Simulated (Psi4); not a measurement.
# AgI (SMILES [Ag][I]) at B3LYP/def2-TZVPPD (core potential)

What is the vertical singlet–triplet gap of AgI at B3LYP/def2-TZVPPD (core potential)? 

The results are computed with Psi4 1.11.

2 further runs of the same task are left out: 2 set aside as unsound or not needed.

**1. The structure to begin with**

AgI has 2 atoms, charge 0, and is taken as a singlet. SMILES: `[Ag][I]`. The bond length is the measured one.

Bond lengths: Ag1–I2 2.545 Å.

**2. A single-point energy at B3LYP/def2-TZVPPD (core potential)**

The input, agi.xyz:

```xyz
2
AgI
Ag     0.000000     0.000000     0.000000
I      0.000000     0.000000     2.544621
```

The input, run.py:

```python
import numpy as np
from ase.calculators.psi4 import Psi4
from ase.io import read

a = read('agi.xyz')
calc = Psi4(atoms=a, method='b3lyp', basis='def2-TZVPPD', memory='1600MB', num_threads=1, charge=0, multiplicity=1, label='calc')
calc.psi4.set_options({'puream': True, 'e_convergence': 1e-09, 'd_convergence': 1e-08, 'scf_type': 'pk', 'dft_radial_points': 99, 'dft_spherical_points': 590})
a.calc = calc

print(f'energy: {a.get_potential_energy():.6f} eV')
```

The run is started by

```
$ python run.py
```

calc.dat:

```text
[...]
    !!!  WARNING: ECP capability is in beta. Please check occupations closely.  !!!
[...]
  Running in c1 symmetry.
[...]
  Nuclear repulsion =   98.780594465050001
[...]
  Multiplicity = 1
[...]
  Nalpha       = 22
  Nbeta        = 22
[...]
    Number of basis functions: 115
[...]
   @RKS iter   1:  -444.03845551236930   -1.49204e+00   1.13271e-02 ADIIS/DIIS
[...]
   @RKS iter  14:  -444.89594095027479   -9.66338e-13   2.78615e-09 DIIS
[...]
    Orbital Energies [Eh]
    ---------------------
    Doubly Occupied:
       1A     -6.815766     2A     -4.837583     3A     -4.829631
       4A     -4.829631     5A     -3.773072     6A     -2.369953
       7A     -2.364245     8A     -2.364245     9A     -1.885787
      10A     -1.883006    11A     -1.883006    12A     -1.876171
      13A     -1.876170    14A     -0.663113    15A     -0.388952
      16A     -0.376996    17A     -0.376996    18A     -0.365254
      19A     -0.365254    20A     -0.279324    21A     -0.244925
      22A     -0.244925
[...]
  @RKS Final Energy:  -444.89594095027479
   => Energetics <=
    Nuclear Repulsion Energy =             98.7805944650500010
    One-Electron Energy =                -976.6874434082367316
    Two-Electron Energy =                 462.6648381301790209
    DFT Exchange-Correlation Energy =     -29.6539301372670465
    Empirical Dispersion Energy =           0.0000000000000000
    VV10 Nonlocal Energy =                  0.0000000000000000
    Total Energy =                       -444.8959409502747917
[...]
 Multipole Moments:
 ------------------------------------------------------------------------------------
     Multipole            Electronic (a.u.)      Nuclear  (a.u.)        Total (a.u.)
 ------------------------------------------------------------------------------------
 L = 1.  Multiply by 2.5417464519 to convert [e a0] to [Debye]
 Dipole X            :         -0.0000001            0.0000000           -0.0000001
 Dipole Y            :          0.0000001            0.0000000            0.0000001
 Dipole Z            :         -7.1928989            5.3769451           -1.8159538
 Magnitude           :                                                    1.8159538
[...]
```

The script printed:

```text
energy: -12106.235190 eV
```

Wall time 15 s (1 thread of Intel Xeon Platinum 8259CL at 2.50GHz (Skylake/Cascade Lake), shared host); peak memory 0.69 GiB.

**3. The triplet**

The input, agi.json:

```json
{
  "schema_name": "qcschema_input",
  "schema_version": 1,
  "molecule": {
    "schema_name": "qcschema_molecule",
    "schema_version": 2,
    "symbols": ["Ag", "I"],
    "geometry": [0.0, 0.0, 0.0, 0.0, 0.0, 4.80863678],
    "molecular_charge": 0,
    "molecular_multiplicity": 3,
    "fix_symmetry": "c1",
    "fix_com": true,
    "fix_orientation": true
  },
  "driver": "energy",
  "model": {
    "method": "b3lyp",
    "basis": "def2-TZVPPD"
  },
  "keywords": {
    "reference": "uks",
    "puream": true,
    "e_convergence": 1e-09,
    "d_convergence": 1e-08,
    "scf_type": "pk",
    "dft_radial_points": 99,
    "dft_spherical_points": 590,
    "maxiter": 100
  }
}
```

The run is started by

```
$ psi4 --qcschema agi.json -n 1 --memory 1600MB
```

stdout:

```text
[...]
    !!!  WARNING: ECP capability is in beta. Please check occupations closely.  !!!
[...]
  Running in c1 symmetry.
[...]
  Nuclear repulsion =   98.780594528497545
[...]
  Multiplicity = 3
[...]
  Nalpha       = 23
  Nbeta        = 21
[...]
    Number of basis functions: 115
[...]
   @UKS iter   1:  -443.48245702995837   -8.98038e-01   1.38045e-02 DIIS/ADIIS
[...]
   @UKS iter  19:  -444.79862254995589   -2.16005e-12   3.11779e-09 DIIS
[...]
   @S^2 Observed:                2.003812306E+00
[...]
    Orbital Energies [Eh]
    ---------------------
    Alpha Occupied:
       1A     -6.897841     2A     -4.924478     3A     -4.910927
       4A     -4.907444     5A     -3.765768     6A     -2.362872
       7A     -2.359732     8A     -2.348811     9A     -1.971694
      10A     -1.968577    11A     -1.965637    12A     -1.954794
      13A     -1.954660    14A     -0.747889    15A     -0.402036
      16A     -0.384878    17A     -0.368887    18A     -0.351475
      19A     -0.351397    20A     -0.332697    21A     -0.309280
      22A     -0.304030    23A     -0.160608
    Alpha Virtual:
      24A     -0.018293    25A     -0.013286    26A     -0.005357
[...]
  @UKS Final Energy:  -444.79862254995589
   => Energetics <=
    Nuclear Repulsion Energy =             98.7805945284975451
    One-Electron Energy =                -975.0051159175228577
    Two-Electron Energy =                 461.0257612672761525
    DFT Exchange-Correlation Energy =     -29.5998624282067517
    Empirical Dispersion Energy =           0.0000000000000000
    VV10 Nonlocal Energy =                  0.0000000000000000
    Total Energy =                       -444.7986225499558941
[...]
 Multipole Moments:
 ------------------------------------------------------------------------------------
     Multipole            Electronic (a.u.)      Nuclear  (a.u.)        Total (a.u.)
 ------------------------------------------------------------------------------------
 L = 1.  Multiply by 2.5417464519 to convert [e a0] to [Debye]
 Dipole X            :         -0.0000003            0.0000000           -0.0000003
 Dipole Y            :          0.0000001            0.0000000            0.0000001
 Dipole Z            :       -119.3975318          120.2159195            0.8183877
 Magnitude           :                                                    0.8183877
[...]
```

The result, in JSON:

```text
{
 "driver": "energy",
 "model": {
  "method": "b3lyp",
  "basis": "def2-TZVPPD"
 },
 "success": true,
 "return_result": -444.7986225499559,
 "properties": {
  "calcinfo_nbasis": 115,
  "calcinfo_nmo": 115,
  "calcinfo_nalpha": 23,
  "calcinfo_nbeta": 21,
  "calcinfo_natom": 2,
  "nuclear_repulsion_energy": 98.78059452849755,
  "return_energy": -444.7986225499559,
  "scf_one_electron_energy": -975.0051159175229,
  "scf_two_electron_energy": 461.02576126727615,
  "scf_xc_energy": -29.59986242820675,
  "scf_dipole_moment": [-2.8482392482143664e-07, 7.043386850987842e-08, 0.818387661353313],
  "scf_total_energy": -444.7986225499559,
  "scf_iterations": 19
 }
}
```

It took 25 s on 1 thread of Intel Xeon Platinum 8259CL at 2.50GHz (Skylake/Cascade Lake), shared host; peak memory 0.68 GiB.

**4. What came out**

At B3LYP/def2-TZVPPD (core potential):

```
                                        quantity          value
                           singlet: total energy  -444.89594 Eh
                          singlet: dipole moment         4.62 D
                            singlet: HOMO energy       -6.66 eV
                            singlet: LUMO energy       -3.44 eV
                          singlet: HOMO–LUMO gap        3.23 eV
                           triplet: total energy  -444.79862 Eh
                          triplet: dipole moment         2.08 D
     triplet: HOMO energy (highest over α and β)       -4.37 eV
                                   triplet: ⟨S²⟩          2.004
vertical energy of the triplet above the singlet       2.648 eV
```

**Reading.** At this shape the triplet lies 2.65 eV (256 kJ/mol) above the singlet.
